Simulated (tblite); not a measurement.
**C2H4BFSi (SMILES FC1=CB[SiH2]1) at GFN1-xTB**

What is the energy difference between two shapes of C2H4BFSi at GFN1-xTB? 

Program for the calculation: tblite 0.8.0.

30 further runs of the same task are left out: 30 set aside as unsound or not needed.

## 1. The system as given

C2H4BFSi: 9 atoms, total charge 0, spin state singlet. As SMILES, `FC1=CB[SiH2]1`. Geometry: optimised at GFN1-xTB.

Bond lengths: F1–C2 1.327 Å, C2–C3 1.372 Å, C3–B4 1.550 Å, C2–Si5 1.914 Å, B4–Si5 1.990 Å, C3–H6 1.084 Å, B4–H7 1.189 Å, Si5–H8 1.458 Å, Si5–H9 1.458 Å. Some angles: F1–C2–C3 121.5°, F1–C2–Si5 141.9°, C3–C2–Si5 96.5°, C2–C3–B4 103.5°, C3–B4–Si5 87.9°, C2–Si5–B4 72.1°, C2–C3–H6 124.8°, B4–C3–H6 131.8°, C3–B4–H7 124.2°, Si5–B4–H7 147.8°.

## 2. Vibrational wavenumbers at GFN1-xTB

File input.xyz:

```xyz
9

F      0.522355    -0.500843     2.285210
C      0.226009    -0.221442     1.021900
C      1.176911    -0.268982     0.034461
B      0.389853     0.119008    -1.243590
Si    -1.232094     0.295326    -0.104841
H      2.217840    -0.528304     0.190890
H      0.869841     0.187928    -2.329013
H     -2.337447    -0.655643    -0.114092
H     -1.833259     1.572953     0.259086
```

File run.py:

```python
import json
import numpy as np
from tblite.interface import Calculator
from tblite.interface import symbols_to_numbers
from ase.data import atomic_masses

symbols = list(map(str, np.loadtxt("input.xyz", skiprows=2, usecols=0, dtype=str, ndmin=1)))
numbers = np.array(symbols_to_numbers(symbols))
positions = np.loadtxt("input.xyz", skiprows=2, usecols=(1, 2, 3), ndmin=2) / 0.5291772

calculator = Calculator("GFN1-xTB", numbers, positions, charge=0, uhf=0)
calculator.set("verbosity", 0)
calculator.set("accuracy", 0.01)
res = calculator.singlepoint()
h = 0.005  # bohr
n = positions.size
H, D = np.zeros((n, n)), np.zeros((n, 3))
for a in range(n):
    g, d = [], []
    for sign in (1, -1):
        x = positions.ravel().copy()
        x[a] += sign * h
        calculator.update(x.reshape(-1, 3))
        y = calculator.singlepoint()
        g.append(y.get('gradient').ravel())
        d.append(y.get('dipole'))
    H[a], D[a] = (g[0] - g[1]) / (2 * h), (d[0] - d[1]) / (2 * h)
mass = np.repeat(atomic_masses[numbers], 3)
H = (H + H.T) / 2 / np.sqrt(np.outer(mass, mass))
# project out translations and rotations
com = positions - atomic_masses[numbers] @ positions / atomic_masses[numbers].sum()
T = [np.tile(v, len(numbers)) for v in np.eye(3)] + [np.cross(com, v).ravel() for v in np.eye(3)]
U, sv, _ = np.linalg.svd((np.array(T) * np.sqrt(mass)).T)
Q = U[:, (sv > 1e-3 * sv.max()).sum():]
w, V = np.linalg.eigh(Q.T @ H @ Q)
freq = np.sign(w) * np.sqrt(np.abs(w)) * 5140.487
inten = (((Q @ V).T / np.sqrt(mass)) @ D) ** 2
inten = inten.sum(axis=1) * 974.88
print(f"E = {res.get('energy'):.8f} Eh, max gradient {np.abs(res.get('gradient')).max():.2e} Eh/bohr")
print("mode   frequency/cm^-1   IR/(km/mol)")
for i, (v, s) in enumerate(zip(freq, inten), 1):
    print(f"{i:4d} {v:14.2f} {s:14.3f}")
zpe = freq[freq > 0].sum() / 2 / 219474.63
print(f"imaginary modes: {(freq < -10).sum()}, zero-point energy {zpe:.6f} Eh = {zpe * 27.211386:.4f} eV")
out = {k: np.asarray(res.get(k)).tolist() for k in ("energy", "gradient", "charges", "dipole", "orbital-energies", "orbital-occupations")}
out.update(symbols=symbols, positions=(positions * 0.529177210903).tolist(), frequencies=freq.tolist(), intensities=inten.tolist(), zpe=zpe)
json.dump(out, open("results.json", "w"))
```

Command:

```sh
$ python run.py
```

The log of the run:

```text
E = -14.70765476 Eh, max gradient 2.05e-05 Eh/bohr
mode   frequency/cm^-1   IR/(km/mol)
   1          95.02          0.000
   2         312.23         11.444
   3         313.99         19.147
   4         435.97         19.824
   5         479.59         43.692
   6         542.10         93.305
   7         581.74         33.413
   8         610.07        315.621
   9         680.13          1.129
  10         724.60         16.017
  11         866.30         62.187
  12         874.64        347.542
  13         913.49         73.891
  14        1031.67         88.877
  15        1162.91          0.817
  16        1224.25        150.512
  17        1478.04        289.110
  18        2167.34        420.798
  19        2177.39        178.810
  20        2530.79        173.854
  21        3095.25         18.382
imaginary modes: 0, zero-point energy 0.050797 Eh = 1.3823 eV
```

Run time: 1.6 s. Hardware: 1 thread of Intel Xeon at 2.50GHz (Skylake/Cascade Lake), shared host.

## 3. The distorted shape: energy and forces at GFN1-xTB

File start.xyz:

```xyz
9

F      0.309652    -0.503612     2.599111
C      0.131162    -0.241482     1.292741
C      1.104892    -0.302852     0.354161
B      0.307392     0.082628    -0.896329
Si    -1.342358     0.277808     0.175261
H      2.134942    -0.567962     0.553031
H      0.797170     0.200750    -2.326480
H     -2.427558    -0.710932     0.252871
H     -1.919588     1.547558     0.636211
```

File job.py:

```python
import json
import numpy as np
from ase.io import read
from tblite.ase import TBLite
from ase.units import Debye

mol = read("start.xyz")
start = mol.get_positions()

mol.calc = TBLite(method="GFN1-xTB", accuracy=0.1, spin_polarization=1.0)
print(f"Energy: {mol.get_potential_energy():.6f} eV")
print(f"Dipole: {np.linalg.norm(mol.get_dipole_moment()) / Debye:.4f} D")
print("Charges:", np.round(mol.get_charges(), 4))
print("Forces (eV/angstrom):")
for a, F in zip(mol, mol.get_forces()):
    print(f"{a.symbol:<2} {F[0]:11.6f} {F[1]:11.6f} {F[2]:11.6f}")
json.dump(dict(energy=mol.get_potential_energy(), forces=mol.get_forces().tolist(), dipole=mol.get_dipole_moment().tolist(), charges=mol.get_charges().tolist(),
               symbols=mol.get_chemical_symbols(), start=start.tolist(), final=mol.positions.tolist()), open("results.json", "w"))
```

Command:

```sh
$ python job.py
```

The log of the run:

```text
------------------------------------------------------------
  cycle        total energy    energy error   density error
------------------------------------------------------------
      1     -14.62902335486  -1.4753452E+01   3.8151583E-01
      2     -14.67721971575  -4.8196361E-02   2.2520289E-01
      3     -14.67383926846   3.3804473E-03   6.2201218E-02
      4     -14.67895187415  -5.1126057E-03   1.3090099E-02
      5     -14.67956647030  -6.1459615E-04   1.2858195E-03
      6     -14.67956885500  -2.3847011E-06   5.2427717E-04
      7     -14.67956923437  -3.7936673E-07   8.8738495E-05
      8     -14.67956925339  -1.9024062E-08   3.2789625E-05
      9     -14.67956925459  -1.1983001E-09   9.8182119E-06
     10     -14.67956925497  -3.7643488E-10   2.6845846E-06
     11     -14.67956925498  -1.6033397E-11   1.1261024E-06
------------------------------------------------------------

 total:                                   0.023 sec
Energy: -399.451426 eV
Dipole: 0.7153 D
Charges: [-0.2332  0.1961 -0.1076  0.1105  0.2068  0.0527 -0.107  -0.0593 -0.059 ]
Forces (eV/angstrom):
F     0.275563    0.036167   -0.571676
C    -0.951647    0.016143    1.154385
C     0.620134   -0.113629   -0.154253
B     0.810795    0.376254   -3.456034
Si   -0.148872   -0.051874    0.408927
H     0.079194    0.005408   -0.141321
H    -0.821788   -0.302949    3.055285
H     0.110493    0.189248   -0.117326
H     0.026128   -0.154769   -0.177986
```

Wall time 2.3 s (1 thread of Intel Xeon at 2.50GHz (Skylake/Cascade Lake), shared host); peak memory 0.09 GiB.

## 4. Summary of results

At GFN1-xTB:

| quantity | value |
| --- | --- |
| first shape: total energy | -14.70765 Eh |
| first shape: dipole moment | 0.79 D |
| first shape: HOMO energy | -11.55 eV |
| first shape: LUMO energy | -8.90 eV |
| first shape: HOMO–LUMO gap | 2.65 eV |
| first shape: largest force on an atom | 0.001 eV/Å |
| first shape: lowest harmonic wavenumber | 95 cm⁻¹ |
| first shape: highest harmonic wavenumber | 3095 cm⁻¹ |
| first shape: zero-point energy | 133.4 kJ/mol |
| distorted shape: total energy | -14.67957 Eh |
| distorted shape: dipole moment | 0.72 D |
| distorted shape: largest force on an atom | 3.570 eV/Å |
| energy change with the atoms displaced | 0.764 eV |

**Reading.** With the atoms displaced the energy rises by 0.76 eV (73.7 kJ/mol). All 21 modes (first shape) are real, so the shape is a minimum at this level. Mulliken charges (distorted shape) run from -0.23 on F1 to +0.21 on Si5.
